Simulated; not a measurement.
# InAs (wurtzite): the structure under pressure, part 3 of 3

Aim: for InAs (wurtzite), follow the structure under pressure; the runs are relaxing cell and atoms and phonons.

DFT LDA, scalar-relativistic, plane waves, PAW.

## Step 4: Cell and atoms relaxed at 8 GPa

It takes the final geometry of step 3.

Input file input.yaml:

```yaml
crystal:
  lattice:
    - [4.1668516791, 0.0, 0.0]
    - [-2.0834258395, 3.6085994079, 0.0]
    - [0.0, 0.0, 6.860712577]
  atoms:
    - { symbol: In, position: [0.3333333333, 0.6666666667, 0.0006349403] }
    - { symbol: In, position: [0.6666666667, 0.3333333333, 0.5006349403] }
    - { symbol: As, position: [0.3333333333, 0.6666666667, 0.3743650597] }
    - { symbol: As, position: [0.6666666667, 0.3333333333, 0.8743650597] }
scf:
  occupations: { method: gaussian, width: 0.02 }
output:
  forces: true
  stress: true
  eigenvalues: true
hamiltonian:
  xc: lda
basis:
  ecutwfc: 500
kpoints:
  mp_grid: { grid: [12, 12, 8] }
relax:
  f_tol: 0.001
  max_steps: 60
  cell: { stress_tol: 0.01, p_target: 8 }
```

On the command line:

```
$ dft run input.yaml --threads 2 --pin off --max-ram 6144MiB --backend cpu --events-out ev --progress --plain --runs-dir out
```

What it wrote:

```text
Warning: RAYON_NUM_THREADS=2 ignored (pool sized by the plan → 2); use --threads N
[... 7 set-up lines as earlier in the session ...]
Crystal: 4 atoms, lattice volume = 103.161 Å³
Basis set: ecut = 500 eV, 2623 PW (Γ)
Bands: 34, of which v1, the nominal top of the filled ones, is band 28 counted from 1 (27 counted from 0)
[... 1 set-up line as earlier in the session ...]
Space group: P63mc (ITA 186), of the structure as read, at distance tolerance 4.7e-5 Å
k-points: 95 of 1152 (time reversal used)
[... 10 set-up lines as earlier in the session ...]
SCF iter   1: F=—  HF=-20462.401132 eV  |F-HF|=—  |Δ(HF+E_count)|=         —  Δρ=7.06e-3  dr2=3.51e-2  ethr=1.77e-3  ⟨swp⟩=7.0  Hψ=14515  notcnv=0
preconditioner: auto → Kerker (q_TF=auto, 2.464 Å⁻¹)  [metal: Δε(μ)=0.000 eV  Ē_g=14.132 eV  σ=0.020 eV  W_gap=0.00  n_scr=22 (ndim 8)  ℏωp=21.9 eV  f_vac=0.078  D(μ)=0.10/eV (n_scr^D=0)]
SCF iter   2: F=—  HF=-20462.390492 eV  |F-HF|=—  |Δ(HF+E_count)|=   1.06e-2  Δρ=3.42e-3  dr2=9.93e-3  ethr=6.27e-5  ⟨swp⟩=3.0  Hψ=6417  notcnv=0  defer=139
preconditioner: auto → Resta (q_TF=auto, 2.464 Å⁻¹)  ε∞=3.4  [insulator: Δε(μ)=0.676 eV  Ē_g=14.163 eV  σ=0.020 eV  W_gap=0.50  n_scr=22 (ndim 8)  ℏωp=21.9 eV  f_vac=0.076  D(μ)=0.10/eV (n_scr^D=0)  ε∞_Penn≈3.4]
SCF iter   3: F=—  HF=-20462.387720 eV  |F-HF|=—  |Δ(HF+E_count)|=   2.77e-3  Δρ=7.40e-4  dr2=6.01e-4  ethr=1.77e-5  ⟨swp⟩=2.4  Hψ=4536  notcnv=0  defer=139
SCF iter   4: F=—  HF=-20462.387688 eV  |F-HF|=—  |Δ(HF+E_count)|=   3.20e-5  Δρ=1.85e-4  dr2=4.26e-5  ethr=1.07e-6  ⟨swp⟩=2.2  Hψ=4122  notcnv=0  defer=139
SCF iter   5: F=—  HF=-20462.387698 eV  |F-HF|=—  |Δ(HF+E_count)|=   9.78e-6  Δρ=6.38e-5  dr2=6.21e-6  ethr=7.61e-8  ⟨swp⟩=2.0  Hψ=5752  notcnv=0  defer=139
SCF iter   6: F=—  HF=-20462.387696 eV  |F-HF|=—  |Δ(HF+E_count)|=   1.23e-6  Δρ=1.94e-5  dr2=4.53e-7  ethr=1.11e-8  ⟨swp⟩=2.0  Hψ=5752  notcnv=0  defer=139
SCF iter   7: F=-20462.387697 eV  HF=-20462.387697 eV  |F-HF|=3.89e-9  |Δ(HF+E_count)|=   1.73e-7  Δρ=3.29e-6  dr2=1.29e-8  ethr=1.79e-10  ⟨swp⟩=9.1  Hψ=13766  notcnv=0
SCF 1 converged in 7 iterations: F = -20462.387697 eV  dr2 = 1.29e-8
relax step   1: F+E_penalty+E_count = -20462.38769656 eV  Δ(F+E_penalty+E_count) = +0.000e0 eV  max|allowed force component| = 3.003e-5 eV/Å  Δτ_max = 0.0000 Å  P = +3.992 GPa  Ω = 103.161 Å³  (7 SCF iters, dr2 threshold 1.00e-7 eV, accepted)
Crystal: 4 atoms, lattice volume = 95.389 Å³
Basis set: ecut = 500 eV, 2443 PW (Γ)
[... 2 set-up lines as earlier in the session ...]
iter 1 solved again at ethr=2.64e-5 eV; its pass at ethr=3.10e-3 eV (dr2=1.48e-2 eV) is discarded
SCF iter   1: F=—  HF=-20462.035181 eV  |F-HF|=—  |Δ(HF+E_count)|=         —  Δρ=3.26e-3  dr2=1.47e-2  ethr=2.64e-5  ⟨swp⟩=2.2  Hψ=17265  notcnv=0
preconditioner: auto → Resta (q_TF=auto, 2.497 Å⁻¹)  ε∞=3.5  [insulator: Δε(μ)=0.379 eV  Ē_g=14.531 eV  σ=0.020 eV  W_gap=1.00  n_scr=22 (ndim 8)  ℏωp=22.8 eV  f_vac=0.044  D(μ)=0.00/eV (n_scr^D=0)  ε∞_Penn≈3.5]
SCF iter   2: F=—  HF=-20462.031543 eV  |F-HF|=—  |Δ(HF+E_count)|=   3.64e-3  Δρ=1.76e-3  dr2=3.79e-3  ethr=2.62e-5  ⟨swp⟩=2.0  Hψ=4296  notcnv=0
SCF iter   3: F=—  HF=-20462.030791 eV  |F-HF|=—  |Δ(HF+E_count)|=   7.52e-4  Δρ=4.19e-4  dr2=2.78e-4  ethr=6.76e-6  ⟨swp⟩=3.0  Hψ=6440  notcnv=0
SCF iter   4: F=—  HF=-20462.030700 eV  |F-HF|=—  |Δ(HF+E_count)|=   9.17e-5  Δρ=1.82e-4  dr2=4.46e-5  ethr=4.96e-7  ⟨swp⟩=2.0  Hψ=5890  notcnv=0
SCF iter   5: F=—  HF=-20462.030706 eV  |F-HF|=—  |Δ(HF+E_count)|=   5.96e-6  Δρ=3.76e-5  dr2=1.67e-6  ethr=7.96e-8  ⟨swp⟩=2.6  Hψ=3897  notcnv=0
SCF iter   6: F=-20462.030706 eV  HF=-20462.030706 eV  |F-HF|=1.67e-8  |Δ(HF+E_count)|=   7.06e-7  Δρ=1.22e-5  dr2=1.17e-7  ethr=7.14e-10  ⟨swp⟩=6.8  Hψ=13504  notcnv=0
SCF 2 converged in 6 iterations: F = -20462.030706 eV  dr2 = 1.17e-7
relax step   2: F+E_penalty+E_count = -20462.03070629 eV  Δ(F+E_penalty+E_count) = +3.570e-1 eV  max|allowed force component| = 9.521e-3 eV/Å  Δτ_max = 0.0016 Å  P = +11.253 GPa  Ω = 95.389 Å³  energy of the carried Pulay correction = +4.762e-4 eV  (6 SCF iters, dr2 threshold 4.00e-7 eV, accepted)
Crystal: 4 atoms, lattice volume = 98.718 Å³
Basis set: ecut = 500 eV, 2539 PW (Γ)
iter 1 solved again at ethr=5.67e-6 eV; its pass at ethr=3.10e-3 eV (dr2=3.17e-3 eV) is discarded
SCF iter   1: F=—  HF=-20462.227961 eV  |F-HF|=—  |Δ(HF+E_count)|=         —  Δρ=1.46e-3  dr2=3.16e-3  ethr=5.67e-6  ⟨swp⟩=2.1  Hψ=17402  notcnv=0
preconditioner: auto → Resta (q_TF=auto, 2.482 Å⁻¹)  ε∞=3.4  [insulator: Δε(μ)=0.167 eV  Ē_g=14.382 eV  σ=0.020 eV  W_gap=1.00  n_scr=22 (ndim 8)  ℏωp=22.4 eV  f_vac=0.067  D(μ)=0.00/eV (n_scr^D=0)  ε∞_Penn≈3.4]
SCF iter   2: F=—  HF=-20462.227192 eV  |F-HF|=—  |Δ(HF+E_count)|=   7.69e-4  Δρ=7.87e-4  dr2=8.02e-4  ethr=5.64e-6  ⟨swp⟩=2.0  Hψ=3684  notcnv=0
SCF iter   3: F=—  HF=-20462.227047 eV  |F-HF|=—  |Δ(HF+E_count)|=   1.45e-4  Δρ=1.94e-4  dr2=6.24e-5  ethr=1.43e-6  ⟨swp⟩=3.0  Hψ=6070  notcnv=0
SCF iter   4: F=—  HF=-20462.227030 eV  |F-HF|=—  |Δ(HF+E_count)|=   1.71e-5  Δρ=8.30e-5  dr2=9.99e-6  ethr=1.11e-7  ⟨swp⟩=2.0  Hψ=5890  notcnv=0
SCF iter   5: F=-20462.227032 eV  HF=-20462.227032 eV  |F-HF|=1.36e-7  |Δ(HF+E_count)|=   1.59e-6  Δρ=1.78e-5  dr2=3.85e-7  ethr=7.14e-10  ⟨swp⟩=3.9  Hψ=12572  notcnv=0
SCF 3 converged in 5 iterations: F = -20462.227032 eV  dr2 = 3.85e-7
relax step   3: F+E_penalty+E_count = -20462.22703174 eV  Δ(F+E_penalty+E_count) = -1.963e-1 eV  max|allowed force component| = 4.243e-4 eV/Å  Δτ_max = 0.0004 Å  P = +7.767 GPa  Ω = 98.718 Å³  energy of the carried Pulay correction = +2.677e-4 eV  (5 SCF iters, dr2 threshold 4.00e-7 eV, accepted)
Crystal: 4 atoms, lattice volume = 98.475 Å³
iter 1 solved again at ethr=3.22e-8 eV; its pass at ethr=3.10e-3 eV (dr2=1.80e-5 eV) is discarded
SCF iter   1: F=—  HF=-20462.215100 eV  |F-HF|=—  |Δ(HF+E_count)|=         —  Δρ=1.10e-4  dr2=1.56e-5  ethr=3.22e-8  ⟨swp⟩=3.0  Hψ=16126  notcnv=0
preconditioner: auto → Resta (q_TF=auto, 2.483 Å⁻¹)  ε∞=3.4  [insulator: Δε(μ)=0.191 eV  Ē_g=14.388 eV  σ=0.020 eV  W_gap=1.00  n_scr=22 (ndim 8)  ℏωp=22.5 eV  f_vac=0.060  D(μ)=0.00/eV (n_scr^D=0)  ε∞_Penn≈3.4]
SCF iter   2: F=—  HF=-20462.215096 eV  |F-HF|=—  |Δ(HF+E_count)|=   3.91e-6  Δρ=5.87e-5  dr2=3.67e-6  ethr=2.78e-8  ⟨swp⟩=2.0  Hψ=3718  notcnv=0
SCF iter   3: F=—  HF=-20462.215095 eV  |F-HF|=—  |Δ(HF+E_count)|=   8.27e-7  Δρ=1.33e-5  dr2=2.46e-7  ethr=6.55e-9  ⟨swp⟩=2.0  Hψ=5809  notcnv=0
SCF iter   4: F=-20462.215095 eV  HF=-20462.215095 eV  |F-HF|=2.99e-9  |Δ(HF+E_count)|=   1.12e-7  Δρ=5.40e-6  dr2=3.58e-8  ethr=2.87e-10  ⟨swp⟩=5.4  Hψ=11258  notcnv=0
SCF 4 converged in 4 iterations: F = -20462.215095 eV  dr2 = 3.58e-8
relax step   4: F+E_penalty+E_count = -20462.21509503 eV  Δ(F+E_penalty+E_count) = +1.194e-2 eV  max|allowed force component| = 1.756e-4 eV/Å  Δτ_max = 0.0002 Å  P = +8.002 GPa  Ω = 98.475 Å³  energy of the carried Pulay correction = +2.827e-4 eV  (4 SCF iters, dr2 threshold 1.61e-7 eV, accepted)
[... 1 set-up line as earlier in the session ...]
iter 1 solved again at ethr=5.06e-8 eV; its pass at ethr=3.10e-3 eV (dr2=2.83e-5 eV) is discarded
SCF iter   1: F=—  HF=-20462.214826 eV  |F-HF|=—  |Δ(HF+E_count)|=         —  Δρ=2.26e-5  dr2=8.86e-8  ethr=5.06e-8  ⟨swp⟩=3.5  Hψ=21887  notcnv=0
preconditioner: auto → Resta (q_TF=auto, 2.483 Å⁻¹)  ε∞=3.4  [insulator: Δε(μ)=0.191 eV  Ē_g=14.389 eV  σ=0.020 eV  W_gap=1.00  n_scr=22 (ndim 8)  ℏωp=22.5 eV  f_vac=0.059  D(μ)=0.00/eV (n_scr^D=0)  ε∞_Penn≈3.4]
SCF iter   2: F=—  HF=-20462.214824 eV  |F-HF|=—  |Δ(HF+E_count)|=   1.67e-6  Δρ=1.16e-5  dr2=2.80e-8  ethr=1.58e-10  ⟨swp⟩=2.1  Hψ=5792  notcnv=0
SCF iter   3: F=—  HF=-20462.214824 eV  |F-HF|=—  |Δ(HF+E_count)|=   2.14e-8  Δρ=1.63e-6  dr2=2.44e-9  ethr=5.00e-11  ⟨swp⟩=2.3  Hψ=4424  notcnv=0
SCF iter   4: F=—  HF=-20462.214824 eV  |F-HF|=—  |Δ(HF+E_count)|=  2.04e-10  Δρ=4.87e-7  dr2=2.40e-10  ethr=4.35e-12  ⟨swp⟩=2.0  Hψ=5890  notcnv=0
SCF iter   5: F=—  HF=-20462.214824 eV  |F-HF|=—  |Δ(HF+E_count)|=  1.82e-11  Δρ=2.09e-7  dr2=2.47e-11  ethr=1.00e-12  ⟨swp⟩=2.0  Hψ=4180  notcnv=0
SCF iter   6: F=-20462.214824 eV  HF=-20462.214824 eV  |F-HF|=7.28e-12  |Δ(HF+E_count)|=  1.09e-11  Δρ=4.34e-8  dr2=1.39e-12  ethr=1.00e-12  ⟨swp⟩=5.0  Hψ=13480  notcnv=0
SCF 5 converged in 6 iterations: F = -20462.214824 eV  dr2 = 1.39e-12
relax step   5: F+E_penalty+E_count = -20462.21482415 eV  Δ(F+E_penalty+E_count) = +2.709e-4 eV  max|allowed force component| = 1.763e-4 eV/Å  Δτ_max = 0.0000 Å  P = +8.001 GPa  Ω = 98.475 Å³  stress off target by 7.74e-3 GPa  SCF on the basis re-selected at this cell (its energy is not comparable with the rows above)  (6 SCF iters)
basis re-selected at this cell: Δ(F+E_penalty+E_count) = +2.709e-4 eV, ΔP = -0.001 GPa vs the last step (what re-selecting the basis moved, of the pressure what is left beyond the Pulay correction that the steps carried, after the strain that the cell walked since its last selection, with what the two solves' SCF thresholds leave and, on support functions, any second-order correction that the steps lacked; it is no measure of the basis error at this ecutwfc). The dense FFT grid was sized anew with the basis: this SCF ran on 30×30×50 points, the steps before it on 32×32×54, so part of this shift can come from that change (see relax.cell in the input reference). This SCF's stress stands 7.74e-3 GPa from its target on what of the cell is left free (relax.cell.stress_tol is 1.00e-2 GPa) and its largest allowed force component is 1.76e-4 eV/Å (relax.f_tol is 1.00e-3 eV/Å): within both
SCF converged after 6 iterations
Free energy (F): -20462.214824 eV
Harris-Foulkes:  -20462.214824 eV  (|F-HF|=7.28e-12)
Internal energy: -20462.214824 eV  (E = F + TS)
E sigma→0 (E₀):  -20462.214824 eV
Fermi energy:    9.354067 eV
--- Per-component energies (eV) ---
  E_band       = -567.013454
  E_kinetic    = 704.099081
  E_local      = -6270.032096  (includes V_loc(G=0)·N_el)
  E_nonlocal   = -589.493524
  E_hartree    = 3055.131762
  E_xc         = -588.514049
  E_vxc        = -365.961392  (∫ρ·V_xc dr)
  E_paw        = -11540.138389  (= ΣΔE_a)
  E_vpaw       = -155.889029  (= ΣTr[D̂ρ^β])
  E_aug_tail   = 0.000002  (compensation charges beyond the density's cutoff)
  E_ewald      = -5237.987144
  E_core_change = 4.719533  (= ΣΔE_core)
  E_smearing   = -0.000000  (= −TS)
  E_closure    = -0.000000  (closes the sum)
  Σ components = -20462.214824   (vs F -20462.214824, Δ=0.00e0)
--- Forces (eV/Å), atoms counted from 1 ---
  atom   1  In     0.00000000     0.00000000     0.00017635
  atom   2  In     0.00000000    -0.00000000     0.00017635
  atom   3  As    -0.00000000     0.00000000    -0.00017625
  atom   4  As     0.00000000    -0.00000000    -0.00017625
  max |Σ_I F_I| component: 2.00e-7 eV/Å
--- Stress (GPa, compression-positive) ---
        7.997861      -0.000000      -0.000000
       -0.000000       7.997861       0.000000
       -0.000000       0.000000       8.007736
  P = ⅓ Tr σ = 8.0012 GPa (80.012 kbar)
--- Band table (eV; the first three rows and the last of 95) ---
  k-point 0: bands = ["-26.1355", "-26.1352", "-26.1317", "-26.1317", "-26.1316", "-26.1316", "-26.1203", "-26.1203", "-26.1197", "-26.1197", "-5.6601", "-5.4560", "-5.4460", "-5.4460", "-5.4151", "-5.4151", "-5.2868", "-5.2868", "-5.2529", "-5.2529", "-3.5759", "-1.7061", "2.6737", "8.0037", "8.0037", "9.0687", "9.2580", "9.2580", "9.4487", "10.0610", "12.9522", "12.9522", "13.2576", "14.7103"]
  k-point 1: bands = ["-26.1355", "-26.1352", "-26.1317", "-26.1317", "-26.1316", "-26.1316", "-26.1202", "-26.1202", "-26.1197", "-26.1197", "-5.6534", "-5.4654", "-5.4451", "-5.4451", "-5.4166", "-5.4166", "-5.2853", "-5.2853", "-5.2540", "-5.2540", "-3.5254", "-1.8221", "2.8747", "8.0421", "8.0421", "8.2212", "9.1961", "9.1961", "10.1028", "10.1827", "13.0033", "13.0033", "13.1768", "14.6030"]
  k-point 2: bands = ["-26.1354", "-26.1353", "-26.1316", "-26.1316", "-26.1316", "-26.1316", "-26.1202", "-26.1202", "-26.1197", "-26.1197", "-5.6340", "-5.4911", "-5.4424", "-5.4424", "-5.4206", "-5.4206", "-5.2810", "-5.2810", "-5.2570", "-5.2570", "-3.3771", "-2.1127", "3.4184", "7.1734", "8.1541", "8.1541", "9.0289", "9.0289", "10.2268", "10.7756", "13.1500", "13.1500", "13.1934", "14.3342"]
  k-point 94: bands = ["-26.1350", "-26.1350", "-26.1317", "-26.1317", "-26.1317", "-26.1317", "-26.1197", "-26.1197", "-26.1196", "-26.1196", "-5.6928", "-5.6928", "-5.3781", "-5.3781", "-5.3740", "-5.3740", "-5.2782", "-5.2782", "-5.2751", "-5.2751", "-1.1365", "-1.1365", "2.8280", "2.8280", "5.3830", "5.3830", "7.4444", "7.4444", "11.4077", "11.4077", "13.6577", "13.6577", "15.1165", "15.1165"]
--- Relaxed structure (4 steps of the walk, 4 accepted, 1 SCFs on fresh bases) ---
  F+E_penalty+E_count = -20462.21482415 eV   max|allowed force component| = 1.763e-4 eV/Å   (the final SCF, on the basis selected at the relaxed cell)
  cell:  # Å, volume = 98.4751 Å³
    - [4.100768253999006, -2.840958569557165e-11, 5.703716660239526e-34]
    - [-2.0503841269748992, 3.5513694830101015, 2.0876924514411523e-34]
    - [9.391042917567469e-34, 2.4416827521383262e-33, 6.7618487394101345]
  atoms:
    - { symbol: In, position: [0.33333333333333337, 0.6666666666666666, 0.0008974941246688117] }
    - { symbol: In, position: [0.6666666666666666, 0.3333333333333333, 0.5008974941246688] }
    - { symbol: As, position: [0.33333333333333337, 0.6666666666666666, 0.3741025058753313] }
    - { symbol: As, position: [0.6666666666666666, 0.3333333333333333, 0.8741025058753312] }
```

Run time: 2 min. Hardware: 2 threads of Arm Neoverse V1, shared host; peak memory 0.6 GiB.

Step by step:

```
step  E - E(step 1) (eV/cell)  largest force component (eV/Å)  pressure (GPa)  volume (Å³)
   1                   0.0000                          0.0000            3.99       103.16
   2                   0.3570                          0.0095           11.25        95.39
   3                   0.1607                          0.0004            7.77        98.72
   4                   0.1726                          0.0002            8.00        98.48
   5                   0.1729                          0.0002            8.00        98.48
```

Step 1 is the start. Step 5 repeats the geometry before it on a plane-wave basis chosen anew for that cell, so its energy need not be comparable with the rows above.

«Before» is this run's own start.

|  | before | after | change |
| --- | --- | --- | --- |
| a (Å) | 4.167 | 4.101 | -1.6 % |
| b (Å) | 4.167 | 4.101 | -1.6 % |
| c (Å) | 6.861 | 6.762 | -1.4 % |
| volume (Å³/atom) | 25.79 | 24.62 | -4.5 % |
| shortest distance (Å) | 2.557 | 2.518 | -1.5 % |
| space group (0.01 Å) | P6_3mc | P6_3mc | same |

The run keeps the 12 symmetry operations of the start, so it could not have lowered the symmetry.

## Step 5: Zone-centre phonons at 0 GPa

It takes the final geometry of step 2.

Input file input.yaml:

```yaml
crystal:
  lattice:
    - [4.2502592896, 0.0, 0.0]
    - [-2.1251296448, 3.6808325174, 0.0]
    - [0.0, 0.0, 6.9884599087]
  atoms:
    - { symbol: In, position: [0.3333333333, 0.6666666667, 0.000361948] }
    - { symbol: In, position: [0.6666666667, 0.3333333333, 0.500361948] }
    - { symbol: As, position: [0.3333333333, 0.6666666667, 0.374638052] }
    - { symbol: As, position: [0.6666666667, 0.3333333333, 0.874638052] }
scf:
  occupations: { method: gaussian, width: 0.02 }
output: {}
hamiltonian:
  xc: lda
basis:
  ecutwfc: 500
kpoints:
  mp_grid: { grid: [12, 12, 8] }
phonons:
  method: dfpt
  dielectric: false
  eigenvectors: false
```

On the command line:

```
$ dft run input.yaml --threads 2 --pin off --max-ram 6144MiB --backend cpu --events-out ev --progress --plain --runs-dir out
```

What it wrote, shortened:

```text
Warning: RAYON_NUM_THREADS=2 ignored (pool sized by the plan → 2); use --threads N
[...]
[... 4 set-up lines as earlier in the session ...]
[...]
Crystal: 4 atoms, lattice volume = 109.331 Å³
[...]
  ASR residual: 5.488e-5 → 0.000e0 eV/Å²; symmetrization residual: 6.187e-5 eV/Å²
  ASR residual per site (eV/Å²): 9.19e-6 9.19e-6 5.49e-5 5.49e-5
  Γ frequencies (cm⁻¹): 0.00 0.00 0.00 38.71 38.71 150.65 207.29 211.32 211.32 214.27 217.29 217.29
  non-analytic LO–TO correction: not included (Born effective charges unavailable; polar crystals: no LO–TO splitting at Γ)
```

It took 8.8 min on 2 threads of Arm Neoverse V1, shared host; peak memory 4.1 GiB.

Optical levels at the zone centre, without the three acoustic modes (i: imaginary):

```tsv
cm⁻¹	meV	modes
39	4.8	2
151	18.7	1
207	25.7	1
211	26.2	2
214	26.6	1
217	26.9	2
```

## Step 6: Zone-centre phonons at 4 GPa

It takes the final geometry of step 3.

Input file input.yaml:

```yaml
crystal:
  lattice:
    - [4.1668516791, 0.0, 0.0]
    - [-2.0834258395, 3.6085994079, 0.0]
    - [0.0, 0.0, 6.860712577]
  atoms:
    - { symbol: In, position: [0.3333333333, 0.6666666667, 0.0006349403] }
    - { symbol: In, position: [0.6666666667, 0.3333333333, 0.5006349403] }
    - { symbol: As, position: [0.3333333333, 0.6666666667, 0.3743650597] }
    - { symbol: As, position: [0.6666666667, 0.3333333333, 0.8743650597] }
scf:
  occupations: { method: gaussian, width: 0.02 }
output: {}
hamiltonian:
  xc: lda
basis:
  ecutwfc: 500
kpoints:
  mp_grid: { grid: [12, 12, 8] }
phonons:
  method: dfpt
  dielectric: false
  eigenvectors: false
```

On the command line:

```
$ dft run input.yaml --threads 2 --pin off --max-ram 6144MiB --backend cpu --events-out ev --progress --plain --runs-dir out
```

What it wrote, shortened:

```text
Warning: RAYON_NUM_THREADS=2 ignored (pool sized by the plan → 2); use --threads N
[...]
[... 4 set-up lines as earlier in the session ...]
[...]
Crystal: 4 atoms, lattice volume = 103.161 Å³
[...]
  ASR residual: 4.266e-5 → 0.000e0 eV/Å²; symmetrization residual: 2.016e-5 eV/Å²
  ASR residual per site (eV/Å²): 6.83e-6 6.83e-6 4.27e-5 4.27e-5
  Γ frequencies (cm⁻¹): 0.00 0.00 0.00 31.16 31.16 157.06 227.24 230.54 230.54 231.80 234.01 234.01
  non-analytic LO–TO correction: not included (Born effective charges unavailable; polar crystals: no LO–TO splitting at Γ)
```

Wall time 7.9 min (2 threads of Arm Neoverse V1, shared host); peak memory 3.9 GiB.

The optical modes at Γ, the three translations left out (i: imaginary):

```tsv
cm⁻¹	meV	modes
31	3.9	2
157	19.5	1
227	28.2	1
231	28.6	2
232	28.7	1
234	29.0	2
```

## Step 7: Zone-centre phonons at 8 GPa

It takes the final geometry of step 4.

Input file input.yaml:

```yaml
crystal:
  lattice:
    - [4.100768254, 0.0, 0.0]
    - [-2.050384127, 3.551369483, 0.0]
    - [0.0, 0.0, 6.7618487394]
  atoms:
    - { symbol: In, position: [0.3333333333, 0.6666666667, 0.0008974941] }
    - { symbol: In, position: [0.6666666667, 0.3333333333, 0.5008974941] }
    - { symbol: As, position: [0.3333333333, 0.6666666667, 0.3741025059] }
    - { symbol: As, position: [0.6666666667, 0.3333333333, 0.8741025059] }
scf:
  occupations: { method: gaussian, width: 0.02 }
output: {}
hamiltonian:
  xc: lda
basis:
  ecutwfc: 500
kpoints:
  mp_grid: { grid: [12, 12, 8] }
phonons:
  method: dfpt
  dielectric: false
  eigenvectors: false
```

On the command line:

```
$ dft run input.yaml --threads 2 --pin off --max-ram 6144MiB --backend cpu --events-out ev --progress --plain --runs-dir out
```

What it wrote, shortened:

```text
Warning: RAYON_NUM_THREADS=2 ignored (pool sized by the plan → 2); use --threads N
[...]
[... 4 set-up lines as earlier in the session ...]
[...]
Crystal: 4 atoms, lattice volume = 98.475 Å³
[...]
  ASR residual: 3.300e-5 → 0.000e0 eV/Å²; symmetrization residual: 1.565e-5 eV/Å²
  ASR residual per site (eV/Å²): 3.30e-5 3.30e-5 2.26e-5 2.26e-5
  Γ frequencies (cm⁻¹): 0.00 0.00 0.00 20.97 20.97 162.42 244.28 246.99 247.53 247.53 248.19 248.19
  non-analytic LO–TO correction: not included (Born effective charges unavailable; polar crystals: no LO–TO splitting at Γ)
```

Wall time 6.1 min (2 threads of Arm Neoverse V1, shared host); peak memory 4.2 GiB.

Optical levels at the zone centre, without the three acoustic modes (i: imaginary):

```tsv
cm⁻¹	THz	modes
21	0.63	2
162	4.87	1
244	7.32	1
247	7.40	1
248	7.42	2
248	7.44	2
```

## Step 8: Results

This closing draws on all 3 parts.

| step | volume (Å³/atom) | pressure (GPa) | energy above the lowest (meV/atom) | gap on the mesh (eV) | time |
| --- | --- | --- | --- | --- | --- |
| 2 | 27.33 | 0.0 | 0.0 | 0.00 | 2.3 min |
| 3 | 25.79 | 4.0 | 18.2 | 0.00 | 2.2 min |
| 4 | 24.62 | 8.0 | 61.4 | 0.19 | 2 min |

```
                                          quantity                                                                       value
                              relaxed cell, step 2  a = 4.250 Å, b = 4.250 Å, c = 6.988 Å, α = 90.00°, β = 90.00°, γ = 120.00°
                       optical modes at Γ (step 5)                                                              39 to 217 cm⁻¹
                       optical modes at Γ (step 6)                                                              31 to 234 cm⁻¹
optical modes at Γ (without the LO field) (step 7)                                                              21 to 248 cm⁻¹
```

**Reading.** From 0 to 8 GPa the volume falls by 9.9 %, and the gap on the mesh goes from none (metal) to 0.19 eV. The space group stays P6_3mc, which the runs' symmetry holds. All optical modes at Γ (step 5) are real, so no distortion that keeps the cell lowers the energy to second order; that says nothing of other wave vectors. All optical modes at Γ (step 6) are real. All optical modes at Γ (step 7) are real. These are transverse frequencies: in a polar insulator the field of longitudinal modes, left out here, lifts some of them.

Real InAs has a narrow gap, which semilocal functionals close or nearly close; near the undistorted cell a metallic reading is the functional's, not the solid's.
